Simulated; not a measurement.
# Sc2NO2: what a guessed cell relaxes into, part 2 of 2

The task: take a trial cell of Sc2NO2 to zero force and stress.

DFT PBE, scalar-relativistic, plane waves, PAW.

### Step 5. Full relaxation

The end of the coarse run is made exact in the group found at a tolerance of 0.06 Å and reduced to its primitive cell.

Input file input.yaml:

```yaml
crystal:
  lattice:
    - [-1.7407604192, 1.7407604192, 5.2471434829]
    - [1.7407604192, -1.7407604192, 5.2471434829]
    - [1.7407604192, 1.7407604192, -5.2471434829]
  atoms:
    - { symbol: Sc, position: [0.3514292748, 0.3514292748, 0.0] }
    - { symbol: Sc, position: [0.6485707252, 0.6485707252, 0.0] }
    - { symbol: "N", position: [0.0, 0.0, 0.0], spin: 1.04 }
    - { symbol: O, position: [0.75, 0.25, 0.5] }
    - { symbol: O, position: [0.25, 0.75, 0.5] }
basis:
  ecutwfc: 420
kpoints:
  mp_grid: { grid: [16, 16, 16] }
hamiltonian:
  xc: pbe
scf:
  occupations: { method: gaussian, width: 0.1 }
output:
  forces: true
  stress: true
  eigenvalues: true
  populations: true
  write_density: true
  write_potential: true
  elf: true
  volumetric_format: npy
magnetization:
  spin_polarized: true
relax:
  adjacent_minimum: "off"
  f_tol: 0.01
  max_steps: 80
  cell: { stress_tol: 0.05 }
```

Started as:

```bash
dft run input.yaml --threads 1 --pin off --max-ram 2560MiB --backend cpu --events-out ev --progress --plain --runs-dir out
```

The program printed:

```text
Warning: RAYON_NUM_THREADS=1 ignored (pool sized by the plan → 1); use --threads N
Engine: dft, x86_64-unknown-linux-gnu
Pseudopotentials: kind: paw
Pseudopotential: Sc, paw, valence charge 11, recommended cutoff 420 eV (normal), Sc.paw
Pseudopotential: N, paw, valence charge 5, recommended cutoff 420 eV (normal), N.paw
Pseudopotential: O, paw, valence charge 6, recommended cutoff 420 eV (normal), O.paw
Functional definition: PBE
  parameter kappa = 0.804
  parameter beta = 0.06672455060314922
  exchange = pbe_x(kappa = kappa, mu = beta*pi^2/3)
  correlation = pbe_c(beta = beta)
Crystal: 5 atoms, lattice volume = 63.601 Å³
Basis set: ecut = 420 eV, 1225 PW (Γ), exchange–correlation on 80×80×80 points (8 copies of the dense FFT grid, shifted against one another)
Bands: 26, of which v1, the nominal top of the filled ones, is band 20 counted from 1 (19 counted from 0)
Symmetry: 16 space group operations
Space group: I4/mmm (ITA 139), of the structure as read, at distance tolerance 4.0e-5 Å
Magnetic group: BNS 139.531 (UNI 1191), of the structure as read, at distance tolerance 4.0e-5 Å
k-points: 349 of 4096
Non-local potential: Sc, projectors of the file, l = 0: 3, l = 1: 2, l = 2: 3, l = 3: 1
Non-local potential: N, projectors of the file, l = 0: 2, l = 1: 2, l = 2: 1
Non-local potential: O, projectors of the file, l = 0: 2, l = 1: 2, l = 2: 1
PAW form: soft (Blöchl's): semilocal exchange-correlation on the pseudo side does not see the compensation charge
PAW one-centre angular grid: Sc, 590 points (default); XC on 64 Gauss nodes
PAW one-centre angular grid: N, 110 points (default); XC on 64 Gauss nodes
PAW one-centre angular grid: O, 110 points (default); XC on 64 Gauss nodes
Initial density: superposition of atomic densities (chi_scale 0.1, normalization cell, long waves kept (reshape's long-wave potential 0.07 eV rms))
Starting moments: Σ|m| = 1.04 μB on 1 of 5 sites
Initial wavefunctions: pseudopotential atomic-orbital guess
Functional: x = pbe(κ = 0.804, μ = 0.2195149727645171), c = pbe(β = 0.06672455060314922)
SCF iter   1: F=—  HF=-5794.992986 eV  |F-HF|=—  |Δ(HF+E_count)|=         —  Δρ=2.53e-2 (↑2.52e-2 ↓2.53e-2)  dr2=1.56e0  dr2_m=1.40e-2  M=1.000 μB ∫|m|=1.111 μB  β_m=0.30  ethr=3.10e-3  ⟨swp⟩=4.1  Hψ=60771  notcnv=0
Mixer restart at iter 1: flushing history
preconditioner: auto → Kerker (q_TF=auto, 2.515 Å⁻¹)  [metal: Δε(μ)=0.002 eV  Ē_g=9.519 eV  σ=0.100 eV  W_gap=0.01  n_scr=12 (ndim 8)  ℏωp=22.3 eV  f_vac=0.000  D(μ)=3.54/eV (n_scr^D=32)]
spin=Collinear: Kerker preconditioning applied to the charge; magnetization (m = ρ↑ − ρ↓) channel mixes plain (no charge-response kernel on spin).
SCF iter   2: F=—  HF=-5794.815577 eV  |F-HF|=—  |Δ(HF+E_count)|=   1.77e-1  Δρ=1.73e-2 (↑1.71e-2 ↓1.73e-2)  dr2=6.81e-1  dr2_m=9.79e-3  M=1.000 μB ∫|m|=1.114 μB  β_m=0.56  ethr=3.10e-3  ⟨swp⟩=2.0  Hψ=27031  notcnv=0  defer=1061
SCF iter   3: F=—  HF=-5795.151181 eV  |F-HF|=—  |Δ(HF+E_count)|=   3.36e-1  Δρ=7.45e-3 (↑6.81e-3 ↓7.45e-3)  dr2=1.10e-1  dr2_m=3.14e-3  M=1.000 μB ∫|m|=1.135 μB  β_m=0.78  ethr=1.74e-3  ⟨swp⟩=3.0  Hψ=35124  notcnv=0  defer=1061
SCF iter   4: F=—  HF=-5795.233756 eV  |F-HF|=—  |Δ(HF+E_count)|=         —  Δρ=2.80e-3 (↑2.53e-3 ↓2.80e-3)  dr2=1.44e-2  dr2_m=5.87e-4  M=1.000 μB ∫|m|=1.154 μB  β_m=0.78  ethr=2.83e-4  ⟨swp⟩=2.0  Hψ=33758  notcnv=0  defer=1056
Mixer restart at iter 4: flushing history
SCF iter   5: F=—  HF=-5795.237929 eV  |F-HF|=—  |Δ(HF+E_count)|=   4.17e-3  Δρ=2.12e-3 (↑1.56e-3 ↓2.12e-3)  dr2=7.02e-3  dr2_m=3.15e-4  M=1.000 μB ∫|m|=1.157 μB  β_m=0.78  ethr=3.70e-5  ⟨swp⟩=2.0  Hψ=26035  notcnv=0  defer=1056
SCF iter   6: F=—  HF=-5795.238197 eV  |F-HF|=—  |Δ(HF+E_count)|=   2.68e-4  Δρ=1.09e-3 (↑8.37e-4 ↓1.09e-3)  dr2=2.21e-3  dr2_m=9.94e-5  M=1.000 μB ∫|m|=1.156 μB  β_m=0.86  ethr=1.80e-5  ⟨swp⟩=2.0  Hψ=25227  notcnv=0  defer=1056
SCF iter   7: F=—  HF=-5795.238336 eV  |F-HF|=—  |Δ(HF+E_count)|=   1.39e-4  Δρ=3.07e-4 (↑3.07e-4 ↓3.00e-4)  dr2=3.29e-4  dr2_m=6.00e-6  M=1.000 μB ∫|m|=1.155 μB  β_m=0.93  ethr=5.67e-6  ⟨swp⟩=2.0  Hψ=24123  notcnv=0  defer=1056
SCF iter   8: F=—  HF=-5795.238383 eV  |F-HF|=—  |Δ(HF+E_count)|=   4.63e-5  Δρ=1.56e-4 (↑8.18e-5 ↓1.56e-4)  dr2=4.55e-5  dr2_m=3.11e-6  M=1.000 μB ∫|m|=1.154 μB  β_m=0.97  ethr=8.43e-7  ⟨swp⟩=2.0  Hψ=24847  notcnv=0  defer=1056
SCF iter   9: F=—  HF=-5795.238387 eV  |F-HF|=—  |Δ(HF+E_count)|=   4.53e-6  Δρ=9.56e-5 (↑4.04e-5 ↓9.56e-5)  dr2=8.52e-6  dr2_m=1.39e-6  M=1.000 μB ∫|m|=1.154 μB  β_m=0.98  ethr=1.17e-7  ⟨swp⟩=2.0  Hψ=24525  notcnv=0  defer=1056
SCF iter  10: F=—  HF=-5795.238392 eV  |F-HF|=—  |Δ(HF+E_count)|=   4.70e-6  Δρ=2.02e-5 (↑1.37e-5 ↓2.02e-5)  dr2=2.38e-7  dr2_m=1.04e-7  M=1.000 μB ∫|m|=1.154 μB  β_m=0.99  ethr=2.18e-8  ⟨swp⟩=2.0  Hψ=25011  notcnv=0  defer=1056
SCF iter  11: F=—  HF=-5795.238392 eV  |F-HF|=—  |Δ(HF+E_count)|=   3.06e-7  Δρ=7.25e-6 (↑4.50e-6 ↓7.25e-6)  dr2=3.94e-8  dr2_m=8.97e-9  M=1.000 μB ∫|m|=1.154 μB  β_m=1.00  ethr=6.10e-10  ⟨swp⟩=2.7  Hψ=29873  notcnv=0  defer=1056
SCF iter  12: F=-5795.238392 eV  HF=-5795.238392 eV  |F-HF|=6.96e-10  |Δ(HF+E_count)|=   2.57e-8  Δρ=2.70e-6 (↑9.63e-7 ↓2.70e-6)  dr2=5.25e-9  dr2_m=8.44e-10  M=1.000 μB ∫|m|=1.154 μB  ethr=1.01e-10  ⟨swp⟩=9.1  Hψ=101907  notcnv=0
SCF 1 converged in 12 iterations: F = -5795.238392 eV  dr2 = 5.25e-9
relax step   1: F+E_penalty+E_count = -5795.23839209 eV  Δ(F+E_penalty+E_count) = +0.000e0 eV  max|allowed force component| = 3.495e-2 eV/Å  Δτ_max = 0.0000 Å  P = +0.027 GPa  Ω = 63.601 Å³  (12 SCF iters, dr2 threshold 1.00e-7 eV, accepted)
[... from here on, the SCF cycles and remarks between the steps are left out ...]
relax step   2: F+E_penalty+E_count = -5795.23695125 eV  Δ(F+E_penalty+E_count) = +1.441e-3 eV  max|allowed force component| = 5.119e-2 eV/Å  Δτ_max = 0.0107 Å  P = -0.371 GPa  Ω = 64.194 Å³  energy of the carried Pulay correction = -1.943e-3 eV  (10 SCF iters, dr2 threshold 5.00e-7 eV, accepted)
relax step   3: F+E_penalty+E_count = -5795.23865098 eV  Δ(F+E_penalty+E_count) = -1.700e-3 eV  max|allowed force component| = 4.960e-4 eV/Å  Δτ_max = 0.0056 Å  P = -0.107 GPa  Ω = 63.887 Å³  energy of the carried Pulay correction = -9.418e-4 eV  (7 SCF iters, dr2 threshold 4.28e-7 eV, accepted)
relax step   4: F+E_penalty+E_count = -5795.23888335 eV  Δ(F+E_penalty+E_count) = -2.324e-4 eV  max|allowed force component| = 3.171e-3 eV/Å  Δτ_max = 0.0008 Å  P = -0.018 GPa  Ω = 63.823 Å³  energy of the carried Pulay correction = -7.320e-4 eV  (6 SCF iters, dr2 threshold 3.83e-8 eV, accepted)
relax step   5: F+E_penalty+E_count = -5795.23968504 eV  Δ(F+E_penalty+E_count) = -8.017e-4 eV  max|allowed force component| = 3.870e-3 eV/Å  Δτ_max = 0.0000 Å  P = +0.001 GPa  Ω = 63.823 Å³  stress off target by 5.77e-2 GPa  SCF on the basis re-selected at this cell (its energy is not comparable with the rows above)  (8 SCF iters)
relax step   6: F+E_penalty+E_count = -5795.23963450 eV  Δ(F+E_penalty+E_count) = +5.054e-5 eV  max|allowed force component| = 6.994e-4 eV/Å  Δτ_max = 0.0005 Å  P = +0.002 GPa  Ω = 63.846 Å³  energy of the carried Pulay correction = -6.874e-5 eV  (7 SCF iters, dr2 threshold 8.32e-9 eV, accepted)
relax step   7: F+E_penalty+E_count = -5795.23970134 eV  Δ(F+E_penalty+E_count) = -6.684e-5 eV  max|allowed force component| = 7.349e-4 eV/Å  Δτ_max = 0.0000 Å  P = +0.002 GPa  Ω = 63.846 Å³  stress off target by 2.78e-2 GPa  SCF on the basis re-selected at this cell (its energy is not comparable with the rows above)  (6 SCF iters)
basis re-selected at this cell: Δ(F+E_penalty+E_count) = -6.684e-5 eV, ΔP = +0.001 GPa vs the last step (what re-selecting the basis moved, of the pressure what is left beyond the Pulay correction that the steps carried, after the strain that the cell walked since its last selection, with what the two solves' SCF thresholds leave and, on support functions, any second-order correction that the steps lacked; it is no measure of the basis error at this ecutwfc). This SCF's stress stands 2.78e-2 GPa from its target on what of the cell is left free (relax.cell.stress_tol is 5.00e-2 GPa) and its largest allowed force component is 7.35e-4 eV/Å (relax.f_tol is 1.00e-2 eV/Å): within both
SCF converged after 6 iterations
Magnetization: 1.0000 μB (20.0000 up, 19.0000 down)
Absolute magnetization: 1.1539 μB (∫|ρ↑−ρ↓|, with the PAW one-centre terms)
Spin contamination: 0.0236 ħ² per cell (⟨S²⟩ above its minimum at these occupations)
Per-site moments (μB) at R_I (Å): [(-0.011961431535244203, 0.8410946065775982), (-0.011961431535244243, 0.8410946065775978), (0.9489841587087596, 1.2040359662974225), (0.03206768438792615, 0.8410946065775978), (0.03206768438792624, 0.8410946065775978)]
Free energy (F): -5795.239701 eV
Harris-Foulkes:  -5795.239701 eV  (|F-HF|=0.00e0)
Internal energy: -5795.220469 eV  (E = F + TS)
E sigma→0 (E₀):  -5795.230085 eV
Entropy (-TS):   -0.019232 eV (-3.846 meV/atom)
Fermi energy:    9.215668 eV
--- Per-component energies (eV) ---
  E_band       = -319.120517
  E_kinetic    = 1002.966922
  E_local      = -2741.607726  (includes V_loc(G=0)·N_el)
  E_nonlocal   = 301.020819
  E_hartree    = 981.205913
  E_xc         = -418.217473
  E_vxc        = -525.485512  (∫ρ·V_xc dr)
  E_paw        = -2351.562743  (= ΣΔE_a)
  E_vpaw       = -318.431769  (= ΣTr[D̂ρ^β])
  E_aug_tail   = 0.005014  (compensation charges beyond the density's cutoff)
  E_ewald      = -2569.031196
  E_smearing   = -0.019232  (= −TS)
  E_closure    = 0.000000  (closes the sum)
  Σ components = -5795.239701   (vs F -5795.239701, Δ=0.00e0)
--- Forces (eV/Å), atoms counted from 1 ---
  atom   1  Sc    -0.00000000    -0.00000000    -0.00073493
  atom   2  Sc    -0.00000000    -0.00000000     0.00073493
  atom   3  N     -0.00000000     0.00000000     0.00000000
  atom   4  O      0.00000000     0.00000000     0.00000000
  atom   5  O      0.00000000     0.00000000     0.00000000
  max |Σ_I F_I| component: 1.30e-18 eV/Å
--- Stress (GPa, compression-positive) ---
       -0.010517       0.000000      -0.000000
        0.000000      -0.010517      -0.000000
        0.000000       0.000000       0.027801
  P = ⅓ Tr σ = 0.0023 GPa (0.023 kbar)
--- Band table (eV; the first three rows and the last of 698) ---
  k-point 0 ↑: bands = ["-39.8710", "-39.7936", "-18.9423", "-18.4648", "-18.4648", "-18.3694", "-18.3373", "-18.3373", "-9.3695", "-8.2758", "-3.3338", "3.4175", "3.7965", "3.7965", "4.7394", "6.9589", "6.9589", "8.4667", "8.7083", "8.7083", "10.8924", "12.2314", "12.9641", "13.2071", "13.3456", "13.7770"]
[... 3 lines left out ...]
--- Relaxed structure (5 steps of the walk, 5 accepted, 2 SCFs on fresh bases) ---
  F+E_penalty+E_count = -5795.23970134 eV   max|allowed force component| = 7.349e-4 eV/Å   (the final SCF, on the basis selected at the relaxed cell)
  cell:  # Å, volume = 63.8456 Å³
    - [-1.7361718879301136, 1.7361718879301136, 5.29523898823693]
    - [1.7361718879301136, -1.7361718879301136, 5.29523898823693]
    - [1.7361718879301136, 1.7361718879301136, -5.29523898823693]
  atoms:
    - { symbol: Sc, position: [0.35096346398746076, 0.35096346398746076, 2.976118773264344e-35] }
    - { symbol: Sc, position: [0.6490365360125394, 0.6490365360125394, 6.884259971011787e-35] }
    - { symbol: N, position: [6.818695125952118e-20, 6.818695125952118e-20, 1.534227878581717e-36] }
    - { symbol: O, position: [0.75, 0.25, 0.5] }
    - { symbol: O, position: [0.25, 0.75, 0.5] }
--- Löwdin populations: 5 sites ---
  site symbol       q [e]    m [muB]
     0     Sc      9.9110    -0.0435
     1     Sc      9.9110    -0.0435
     2      N      5.8103     1.0344
     3      O      6.6107     0.0318
     4      O      6.6107     0.0318
  spilling = 0.003749 (of n_electrons = 39.000000)
```

Run time: 3 min. Hardware: 1 thread of AMD EPYC 9R45 (Zen 5), shared host; peak memory 1.1 GiB.

Relaxation path:

| step | energy from step 1 (eV/cell) | largest force component (eV/Å) | pressure (GPa) | volume (Å³) |
| --- | --- | --- | --- | --- |
| 1 | 0.0000 | 0.0349 | 0.03 | 63.60 |
| 2 | 0.0014 | 0.0512 | -0.37 | 64.19 |
| 3 | -0.0003 | 0.0005 | -0.11 | 63.89 |
| 4 | -0.0005 | 0.0032 | -0.02 | 63.82 |
| 5 | -0.0013 | 0.0039 | 0.00 | 63.82 |
| 6 | -0.0012 | 0.0007 | 0.00 | 63.85 |
| 7 | -0.0013 | 0.0007 | 0.00 | 63.85 |

Step 1 is the start. Steps 5, 7 each repeat the geometry before them on a plane-wave basis chosen anew, so the energy can jump there without any move. The walk judges its steps with a correction for the finite basis (Pulay term) that this column leaves out, so accepted steps can climb here and lower ones be refused.

Lengths and angles in the start's conventional setting:

|  | before | after | change |
| --- | --- | --- | --- |
| a (Å) | 3.482 | 3.472 | -0.3 % |
| b (Å) | 3.482 | 3.472 | -0.3 % |
| c (Å) | 10.494 | 10.590 | +0.9 % |
| volume (Å³/atom) | 12.72 | 12.77 | +0.4 % |
| shortest distance (Å) | 2.040 | 2.039 | -0.1 % |
| space group (0.01 Å) | I4/mmm | I4/mmm | same |

The run keeps the 16 symmetry operations of the start, so it could not have lowered the symmetry.

Per atom:

```tsv
atom	moment in the atom's sphere (μB)	Löwdin electrons
Sc1	-0.01	9.91
Sc2	-0.01	9.91
N3	0.95	5.81
O4	0.03	6.61
O5	0.03	6.61
```

The maps below are laid out on this run's own conventional cell (a, b, c = 3.472, 3.472, 10.590 Å).

Density in a lattice plane of the grid's cell (edges 3.47 and 10.59 Å, at 0.000 of the third edge), which holds Sc and N and O.

Values in e/Å³, 12 rows by 6 columns:
```
0.50 0.26 0.09 0.06 0.09 0.26
0.04 0.07 0.25 0.54 0.25 0.07
0.22 0.25 2.12 7.54 2.12 0.25
7.27 3.05 0.38 0.54 0.38 3.05
2.13 0.63 0.08 0.06 0.08 0.63
0.06 0.07 0.07 0.07 0.07 0.07
2.13 0.63 0.08 0.06 0.08 0.63
7.27 3.05 0.38 0.54 0.38 3.05
0.22 0.25 2.12 7.54 2.12 0.25
0.04 0.07 0.25 0.54 0.25 0.07
0.50 0.26 0.09 0.06 0.09 0.26
3.48 1.60 0.19 0.07 0.19 1.60
```
Columns run along the first of these edges and rows up along the second, over one cell in 6 and 12 even steps from the bottom left corner. Atoms in the plane (fractional): Sc at (0.00, 0.35), Sc at (0.00, 0.65), N at (0.00, 0.00), O at (0.50, 0.75), O at (0.50, 0.25).

ELF in the same plane.

Ten even steps from ' ' (0.02) to '@' (0.82):
```
@@@@%%--  --%%@@
##++::      ::++
    ..==**==..  
    **@@@@@@**  
    ##@@--@@##  
%%##--@@@@@@--##
  ##==::**::==##
##%%::      ::%%
....          ..
    ..........  
....          ..
##%%::      ::%%
  ##==::**::==##
%%##--@@@@@@--##
    ##@@--@@##  
    **@@@@@@**  
    ..==**==..  
##++::      ::++
@@@@%%--  --%%@@
  %%@@==..==@@%%
```
Columns run along the first of these edges and rows up along the second, over one cell in 8 and 20 even steps from the bottom left corner. Atoms in the plane (fractional): Sc at (0.00, 0.35), Sc at (0.00, 0.65), N at (0.00, 0.00), O at (0.50, 0.75), O at (0.50, 0.25).

Both are smooth fields of the valence electrons: close to the nuclei they are not physical.

Spin density (up less down) in a lattice plane of the grid's cell (edges 3.47 and 10.59 Å, at 0.000 of the third edge), which holds Sc and N and O.

Ten even steps from ' ' (-0.01 e/Å³) to '@' (0.64 e/Å³):
```
%%--          --
..              
                
                
        ..      
                
                
                
                
                
                
                
                
                
        ..      
                
                
..              
%%--          --
@@**..      ..**
```
Columns run along the first of these edges and rows up along the second, over one cell in 8 and 20 even steps from the bottom left corner. Atoms in the plane (fractional): Sc at (0.00, 0.35), Sc at (0.00, 0.65), N at (0.00, 0.00), O at (0.50, 0.75), O at (0.50, 0.25).

Maxima of ELF outside the ion cores: 0.84 in the shell around N, 0.7 Å from N; 0.83 in the shell around O, 0.6 Å from O.

### Step 6. What came out

What follows sums up all 2 parts. Changes of volume or cell count from the first structure of part 1.

```
                                                              quantity                                                                       value
                                symmetry at the end (tolerance 0.05 Å)                                                space group I4/mmm (No. 139)
                                                     conventional cell  a = 3.472 Å, b = 3.472 Å, c = 10.590 Å, α = 90.00°, β = 90.00°, γ = 90.00°
                                                                volume                                                               12.77 Å³/atom
energy over the elements (uncorrected; H, N, O, F and Cl as molecules)                                                               -1.93 eV/atom
                                                       gap on the mesh                                                                none (metal)
                                                          total moment                                                                1.00 μB/cell
```

The space group I4/mmm (No. 139) is kept, and the volume per atom grows by 2.4 % from the first guess. It lies below the elements, which doesn't yet make it stable: competing phases were not computed in this session. No finished test with a distortion of lower symmetry is shown, so the end may be a saddle point. Other magnetic orders were not searched.
